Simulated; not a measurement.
Crystal: GdO.

```xyz
2
Lattice="2.8018 0.0000 0.0000 0.0000 2.8018 0.0000 0.0000 0.0000 2.8018" Properties=species:S:1:pos:R:3 pbc="T T T"
Gd    0.0000    0.0000    0.0000
O     1.4009    1.4009    1.4009
```

The cell comes from a database or a generator and needn't be the stable form of this composition.

Base run:

```yaml
Program: an electronic-structure code
Functional: r2SCAN
Potentials_or_basis: built-in PAW
Cutoff: "500 eV (not typed: the program's choice for these potentials)"
k_mesh: 9 × 9 × 9
Occupations: fermi-dirac, width 0.05 eV
Spin: collinear spin, ferromagnetic start
Starting_moments: "[7.0, 0.0] μB"
Hubbard_terms: Gd f U = 5 eV
```

Its results: band gap on the k mesh none (metal or under the smearing width); pressure 53.2 GPa; net moment 7.60 μB per cell; site moments Gd +7.18; O -0.01 μB.

Q: After a change of settings the same cell gave: band gap on the k mesh none (metal or under the smearing width); pressure 52.2 GPa; net moment 7.59 μB per cell; site moments Gd +7.17; O -0.01 μB. Which change was it?
A. hubbard terms from Gd f U = 5 eV to Gd f U = 1 eV
B. hubbard terms from Gd f U = 5 eV to none; hubbard projectors from ortho-atomic (the default) to none
C. hubbard terms from Gd f U = 5 eV to Gd f U = 3 eV

A: C.

Caveats: the magnetic or orbital state may not be the lowest; the pressure on the cell as given is tens of GPa; spin-orbit coupling is left out, which moves the levels of the heavy elements; a cell with one magnetic atom can't hold antiferromagnetic order, which such compounds often take; the PAW data sets come from PBE, with cores solved anew for the run's functional, which leaves a small shift of forces and pressure.

Runs at the PBE level aren't shown here.

Cost: 8 timed runs behind this (inputs of 2 atoms) needed 7.9 to 8.5 s of wall time each (median 8 s), on 2 threads of Arm Neoverse V2. Launch command: `dft run input.yaml --threads 2 --pin off --max-ram 5632MiB --backend cpu --events-out ev --progress --plain --runs-dir out`. The hosts were shared with other jobs. The program was a development build.
